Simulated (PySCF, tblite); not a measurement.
# C₅H₉GeNSe: geometry, infrared bands and NMR shifts

Wanted: the infrared bands and NMR shifts of C₅H₉GeNSe (`C[C@@H]1[CH2][Ge@H]([C]#N)[CH2][Se]1`), by calculation.

The runs use tblite 0.8.0 and PySCF 2.14.0, with density-fitted response routines of our own; the level of theory stands in each step. All values are computed, except where a source is named. Atoms count from 0, in the outputs and in this text.

## 1. The starting structure

17 atoms, charge 0, multiplicity 1; geometry from: force field or distance geometry start.

Bonds of the start (Å): C0–C1 1.51, C1–C2 1.51, C2–Ge3 1.98, Ge3–C4 1.88, C4–N5 1.14, Ge3–C6 1.96, C6–Se7 1.95, Se7–C1 1.95, C0–H8 1.12, C0–H9 1.12, C0–H10 1.09, C1–H11 1.10, C2–H12 1.11, C2–H13 1.08, Ge3–H14 1.55, C6–H15 1.09, C6–H16 1.11.

## 2. Optimising the geometry with GFN2-xTB

What the job is given:

```
{"job": {"kind": "relax", "xc": "GFN2-xTB", "basis": "xTB"}, "charge": 0, "multiplicity": 1}
C      2.590800    -0.216000    -0.113900
C      1.118200    -0.038800    -0.384300
C      0.342200     0.463800     0.810200
Ge    -1.418000     0.649300    -0.069200
C     -2.779300     1.099700     1.147800
N     -3.612500     1.380600     1.881000
C     -1.637100    -1.187100    -0.708400
Se     0.237100    -1.704900    -0.865000
H      3.079600     0.773200    -0.291600
H      2.984200    -0.876500    -0.925000
H      2.841700    -0.592800     0.881500
H      0.917300     0.652900    -1.220800
H      0.294400    -0.350600     1.561500
H      0.702000     1.402700     1.217100
H     -1.316200     1.606400    -1.284900
H     -2.167400    -1.228800    -1.663800
H     -2.184100    -1.821100     0.018200
```

On the command line:

```sh
$ OMP_NUM_THREADS=1 python probes_run.py task.json out
```

The driver reads the jobs from task.json and runs them one after another.

What it wrote:

```text
step      E/eV     max force
  0    -631.97057    1.775
  1    -632.08846    1.562
  2    -632.08921    4.220
  3    -632.20208    0.501
  4    -632.22436    0.603
  5    -632.25634    0.524
  6    -632.27224    0.397
  7    -632.28841    0.302
  8    -632.30093    0.300
  9    -632.31308    0.327
 10    -632.32272    0.274
 11    -632.33060    0.244
 12    -632.33840    0.274
 13    -632.34800    0.266
 14    -632.35804    0.260
 15    -632.36642    0.202
 16    -632.37258    0.213
 17    -632.37738    0.209
 18    -632.38191    0.162
 19    -632.38655    0.145
 20    -632.39102    0.148
 21    -632.39489    0.159
 22    -632.39806    0.148
 23    -632.40101    0.179
 24    -632.40431    0.160
 25    -632.40785    0.165
 26    -632.41103    0.125
 27    -632.41384    0.115
 28    -632.41703    0.150
 29    -632.42102    0.188
 30    -632.42523    0.211
 31    -632.42879    0.152
 32    -632.43143    0.098
 33    -632.43338    0.104
 34    -632.43549    0.125
 35    -632.43779    0.116
 36    -632.43974    0.092
 37    -632.44138    0.080
 38    -632.44293    0.095
 39    -632.44437    0.091
 40    -632.44543    0.060
 41    -632.44614    0.068
 42    -632.44682    0.080
 43    -632.44779    0.085
 44    -632.44917    0.092
 45    -632.45065    0.098
 46    -632.45174    0.088
 47    -632.45252    0.061
 48    -632.45330    0.088
 49    -632.45421    0.078
 50    -632.45532    0.095
 51    -632.45607    0.083
 52    -632.45671    0.058
 53    -632.45722    0.107
 54    -632.45767    0.101
 55    -632.45813    0.075
 56    -632.45876    0.054
 57    -632.45921    0.058
 58    -632.45987    0.057
 59    -632.46040    0.059
 60    -632.46090    0.057
 61    -632.46133    0.056
 62    -632.46180    0.062
 63    -632.46225    0.060
 64    -632.46268    0.053
 65    -632.46313    0.058
 66    -632.46366    0.093
 67    -632.46436    0.113
 68    -632.46514    0.093
 69    -632.46579    0.059
 70    -632.46624    0.050
 71    -632.46664    0.079
 72    -632.46720    0.079
 73    -632.46791    0.125
 74    -632.46856    0.175
 75    -632.46921    0.055
 76    -632.46982    0.068
 77    -632.47080    0.116
 78    -632.47199    0.148
 79    -632.47336    0.124
 80    -632.47427    0.071
 81    -632.47479    0.090
 82    -632.47527    0.073
 83    -632.47576    0.185
 84    -632.47637    0.089
 85    -632.47676    0.044
 86    -632.47694    0.045
 87    -632.47721    0.039
 88    -632.47748    0.049
 89    -632.47772    0.040
 90    -632.47789    0.044
 91    -632.47808    0.041
 92    -632.47840    0.065
 93    -632.47886    0.088
 94    -632.47940    0.083
 95    -632.47986    0.054
 96    -632.48021    0.041
 97    -632.48056    0.049
 98    -632.48095    0.068
 99    -632.48140    0.058
100    -632.48189    0.044
101    -632.48217    0.035
102    -632.48248    0.036
103    -632.48272    0.033
104    -632.48297    0.033
105    -632.48323    0.033
106    -632.48350    0.029
107    -632.48372    0.027
108    -632.48387    0.028
109    -632.48400    0.029
110    -632.48413    0.027
111    -632.48426    0.021
112    -632.48437    0.025
113    -632.48441    0.029
114    -632.48446    0.026
115    -632.48452    0.023
116    -632.48460    0.029
117    -632.48469    0.023
118    -632.48473    0.016
119    -632.48476    0.014
120    -632.48477    0.010
121    -632.48478    0.007
```

Step by step: (not every step is listed)

| step | energy from step 0 (eV) | largest force (eV/Å) |
| --- | --- | --- |
| 0 | 0.0000 | 1.7745 |
| 1 | -0.1179 | 1.5621 |
| 2 | -0.1186 | 4.2199 |
| 3 | -0.2315 | 0.5014 |
| 4 | -0.2538 | 0.6025 |
| 5 | -0.2858 | 0.5242 |
| 6 | -0.3017 | 0.3968 |
| 7 | -0.3178 | 0.3021 |
| 8 | -0.3304 | 0.3002 |
| 18 | -0.4113 | 0.1620 |
| 28 | -0.4465 | 0.1504 |
| 38 | -0.4724 | 0.0951 |
| 48 | -0.4827 | 0.0881 |
| 58 | -0.4893 | 0.0575 |
| 68 | -0.4946 | 0.0933 |
| 78 | -0.5014 | 0.1477 |
| 88 | -0.5069 | 0.0493 |
| 98 | -0.5104 | 0.0681 |
| 108 | -0.5133 | 0.0284 |
| 116 | -0.5140 | 0.0293 |
| 117 | -0.5141 | 0.0234 |
| 118 | -0.5142 | 0.0161 |
| 119 | -0.5142 | 0.0138 |
| 120 | -0.5142 | 0.0101 |
| 121 | -0.5142 | 0.0068 |

Close pairs (by a distance rule), those that changed most:

| bond | before (Å) | after (Å) | change (Å) |
| --- | --- | --- | --- |
| C1–Se7 | 1.945 | 2.003 | +0.058 |
| Ge3–C4 | 1.881 | 1.921 | +0.040 |
| Ge3–H14 | 1.551 | 1.514 | -0.036 |
| Ge3–C6 | 1.957 | 1.988 | +0.032 |
| C0–H8 | 1.118 | 1.089 | -0.028 |
| C0–H9 | 1.118 | 1.089 | -0.028 |
| C6–H16 | 1.109 | 1.089 | -0.020 |
| C2–H12 | 1.109 | 1.093 | -0.016 |

The final coordinates are the input of the step that follows.

## 3. Infrared spectrum with GFN2-xTB

What the job is given:

```
{"job": {"kind": "ir", "xc": "GFN2-xTB", "basis": "xTB"}, "charge": 0, "multiplicity": 1}
C      2.550475    -0.390086     0.047488
C      1.129629    -0.145806    -0.426299
C      0.368604     0.826905     0.461538
Ge    -1.549643     0.728469    -0.045218
C     -2.694363     0.785545     1.496040
N     -3.370260     0.817012     2.419014
C     -1.587460    -1.063061    -0.906955
Se     0.146398    -1.889455    -0.488084
H      3.114121     0.541864     0.043382
H      3.051999    -1.103265    -0.605727
H      2.549427    -0.791828     1.060040
H      1.136450     0.215204    -1.461255
H      0.479831     0.535860     1.509372
H      0.779965     1.831849     0.351568
H     -2.051598     1.827907    -0.957245
H     -1.694483    -0.997909    -1.990298
H     -2.366090    -1.717175    -0.517271
```

What it wrote:

```text
mode    cm-1     km/mol
  1      34.0      3.74
  2      63.7      3.30
  3     114.9      4.87
  4     141.4      4.65
  5     197.8      2.53
  6     217.3      0.09
  7     228.3      0.93
  8     306.5      1.96
  9     316.1      0.44
 10     329.6      2.62
 11     357.5      2.99
 12     465.0     18.40
 13     504.8      3.08
 14     524.1     16.94
 15     583.3     40.42
 16     588.7     97.10
 17     639.8     26.75
 18     642.9     74.50
 19     707.3     75.82
 20     782.9     53.97
 21     923.0      1.65
 22     976.7     11.25
 23     994.3     12.69
 24    1055.2     11.64
 25    1075.1      3.51
 26    1081.8     15.44
 27    1122.9      9.72
 28    1190.0     22.99
 29    1222.8     25.83
 30    1300.8      2.35
 31    1400.9      1.52
 32    1409.0      7.07
 33    1439.3      2.68
 34    1483.8      4.62
 35    1485.2      3.19
 36    1908.4    407.16
 37    2332.9     54.27
 38    2896.9     29.89
 39    2944.6     14.28
 40    2947.0     28.16
 41    2960.0     16.83
 42    2978.3      8.58
 43    3012.7     36.36
 44    3014.4     23.71
 45    3019.9      7.57
```

The strongest bands and the atoms that carry them (share of the mass-weighted mode):

```
cm⁻¹  km/mol                                  atoms
 583    40.4                                C6 71 %
 589    97.1                      H14 45 %, C6 34 %
 643    74.5                               H14 57 %
 707    75.8  H14 26 %, H15 24 %, H16 23 %, C6 23 %
 783    54.0            H13 31 %, C2 27 %, H12 22 %
1908   407.2                               H14 99 %
2333    54.3                       C4 56 %, N5 44 %
3013    36.4                       H8 72 %, H9 17 %
```

## 4. Shielding tensors: PBE0/pcSseg-1

Settings changed since step 3:

```diff
@@ -1,2 +1,2 @@
-{"job": {"kind": "ir", "xc": "GFN2-xTB", "basis": "xTB"}, "charge": 0, "multiplicity": 1}
+{"job": {"kind": "nmr", "xc": "PBE0", "basis": "pcSseg-1"}, "charge": 0, "multiplicity": 1}
 C      2.550475    -0.390086     0.047488
```

Method: GIAO PBE0/pcSseg-1 NMR shielding, non-relativistic, gas phase.

What it wrote:

```text
coarse grid: 68016 points
cycle   1  E = -4727.7867027810  dE = -8.788e-01  |g| = 1.177e+00  |ddm| = 4.075e+00
cycle   2  E = -4727.6290789190  dE =  1.576e-01  |g| = 1.337e+00  |ddm| = 1.319e+00
cycle   3  E = -4727.8446250924  dE = -2.155e-01  |g| = 5.150e-01  |ddm| = 1.040e+00
cycle   4  E = -4727.8981681518  dE = -5.354e-02  |g| = 1.387e-01  |ddm| = 3.202e-01
cycle   5  E = -4727.9013568081  dE = -3.189e-03  |g| = 2.224e-02  |ddm| = 9.016e-02
cycle   6  E = -4727.9014363619  dE = -7.955e-05  |g| = 8.687e-03  |ddm| = 2.539e-02
cycle   7  E = -4727.9014551286  dE = -1.877e-05  |g| = 2.352e-03  |ddm| = 9.722e-03
cycle   8  E = -4727.9014559917  dE = -8.630e-07  |g| = 4.042e-04  |ddm| = 2.076e-03
final grid: 141496 points
cycle   9  E = -4727.9014530402  dE =  1.599e-08  |g| = 6.540e-04  |ddm| = 1.964e-03
cycle  10  E = -4727.9014527709  dE =  2.693e-07  |g| = 1.269e-03  |ddm| = 1.465e-03
cycle  11  E = -4727.9014531325  dE = -3.616e-07  |g| = 1.885e-04  |ddm| = 8.891e-04
cycle  12  E = -4727.9014531401  dE = -7.638e-09  |g| = 2.330e-05  |ddm| = 1.432e-04
cycle  13  E = -4727.9014531403  dE = -1.191e-10  |g| = 5.541e-06  |ddm| = 2.499e-05
converged SCF energy = -4727.9014531403

GIAO shielding tensors (ppm)
atom      isotropic    diamagn.    paramagn.     s11        s22        s33       span
  0 C      163.847     244.721     -80.874    147.855    154.980    188.708     40.853
  1 C      134.084     247.584    -113.499     90.621    148.912    162.720     72.100
  2 C      154.734     251.221     -96.487    129.942    151.122    183.137     53.195
  3 Ge    1396.905    2753.180   -1356.275   1184.357   1445.375   1560.983    376.626
  4 C       63.898     262.655    -198.757    -51.524    -49.685    292.904    344.428
  5 N      -96.645     337.290    -433.935   -294.632   -292.543    297.240    591.872
  6 C      168.667     251.450     -82.783    140.267    176.456    189.279     49.012
  7 Se    1375.456    2999.318   -1623.863    972.527   1182.040   1971.800    999.273
  8 H       30.038      28.185       1.853     24.989     27.036     38.087     13.098
  9 H       29.890      28.367       1.523     23.842     27.881     37.948     14.106
 10 H       30.365      29.208       1.158     26.294     28.602     36.199      9.905
 11 H       28.400      31.943      -3.542     24.601     25.962     34.638     10.037
 12 H       30.205      31.533      -1.328     25.169     29.395     36.052     10.883
 13 H       29.886      30.841      -0.955     23.982     28.036     37.639     13.657
 14 H       26.604      27.076      -0.472     19.789     20.776     39.247     19.457
 15 H       29.162      29.621      -0.459     21.209     27.142     39.135     17.926
 16 H       29.403      29.504      -0.101     23.246     26.660     38.303     15.058
```

Wall time 1.9 min (1 thread of Intel Xeon at 2.70GHz, shared host); peak memory 1 GiB.

Shifts follow as δ = σ(reference) − σ, with reference shieldings (ppm) from runs at the same level and on the same kind of geometry: 1H TMS 31.72, 13C TMS 186.9, 15N NH3 267.7, 77Se Me2Se 1758, 73Ge GeMe4 1331. The references are single molecules in the gas phase, so shifts against H2O, NH3, PH3, H3PO4 or CFCl3 are not on the usual liquid scales and can be off by tens of ppm. Atoms listed in one row are averaged.

```
      atoms                                                  environment  σ (ppm)  δ (ppm)
         C4                                               nitrile carbon     63.9    123.0
         C1                                          sp3 CH bonded to Se    134.1     52.8
         C2                                         sp3 CH2 bonded to Ge    154.7     32.2
         C0                                                methyl carbon    163.8     23.1
         C6                                  sp3 CH2 bonded to Ge and Se    168.7     18.3
        H14  hydrogen on a germanium bonded to 3 C, in a 5-membered ring    26.60     5.11
        H11                           hydrogen on an sp3 CH bonded to Se    28.40     3.32
        H15                   hydrogen on an sp3 CH2 bonded to Ge and Se    29.16     2.55
        H16                   hydrogen on an sp3 CH2 bonded to Ge and Se    29.40     2.31
        H13                          hydrogen on an sp3 CH2 bonded to Ge    29.89     1.83
H8, H9, H10                                  hydrogen on a methyl carbon    30.10     1.62
        H12                          hydrogen on an sp3 CH2 bonded to Ge    30.21     1.51
        Ge3             germanium bonded to 3 C, H, in a 5-membered ring     1397      -66
         N5                                             nitrile nitrogen    -96.6    364.4
        Se7                 selenium bonded to 2 C, in a 5-membered ring     1375      383
```

The run also stored atomic charges by several schemes (e):

| atoms | Mulliken | IAO | Hirshfeld | ESP fit |
| --- | --- | --- | --- | --- |
| C0 | -0.18 | -0.42 | -0.12 | -0.58 |
| C1 | -0.41 | -0.18 | -0.03 | 0.04 |
| C2 | -0.40 | -0.50 | -0.15 | -0.19 |
| Ge3 | 0.76 | 0.78 | 0.42 | 0.22 |
| C4 | -0.20 | -0.13 | -0.04 | 0.22 |
| N5 | -0.23 | -0.20 | -0.21 | -0.40 |
| C6 | -0.53 | -0.62 | -0.17 | -0.37 |
| Se7 | -0.05 | 0.11 | 0.03 | -0.15 |

Mayer bond orders: C0–C1 1.02, C1–C2 0.95, C2–Ge3 0.96, Ge3–C4 0.77, C4–N5 2.96, Ge3–C6 0.91, C6–Se7 1.00, Se7–C1 0.99.

Ring of atoms C1, C2, Ge3, C6, Se7: NICS(0) -7.2, NICS(1) -4.4, NICS(1)zz -0.8 ppm (means of both faces).

## 5. What came out

| quantity | value |
| --- | --- |
| strongest single infrared mode (GFN2-xTB) | 1908 cm⁻¹, 407 km/mol |
| zero-point energy (GFN2-xTB) | 77.1 kcal/mol |
| 13C shifts against TMS (PBE0/pcSseg-1) | 123.0, 52.8, 32.2, 23.1, 18.3 ppm |
| 1H shifts against TMS (PBE0/pcSseg-1, means over atoms taken as alike) | 5.11, 3.32, 2.55, 2.31, 1.83, 1.62, 1.51 ppm |
| 73Ge shifts against GeMe4 (PBE0/pcSseg-1) | -66 ppm |
| 15N shifts against NH3 (PBE0/pcSseg-1) | 364.4 ppm |
| 77Se shifts against Me2Se (PBE0/pcSseg-1) | 383 ppm |

**Reading.** Over 121 steps the energy fell by 0.514 eV; of the close pairs, C1–Se7 changed most, 1.945 to 2.003 Å. No mode is imaginary among the 45: a minimum at this level. The strongest single mode, at 1908 cm⁻¹, moves mainly H14. Unscaled tight-binding wavenumbers are off by several per cent, some by more. Its intensities can rank the bands wrongly. C4 (nitrile carbon) lies farthest downfield among carbon, at 123.0 ppm; this is the usual window of a C≡N carbon, which has no attached hydrogen. At PBE0/pcSseg-1: Shielding is most anisotropic at Se7 (span 999 ppm, paramagnetic term -1624 ppm). Spin-orbit coupling is left out, which matters for shieldings and couplings at and beside the heavy atoms.
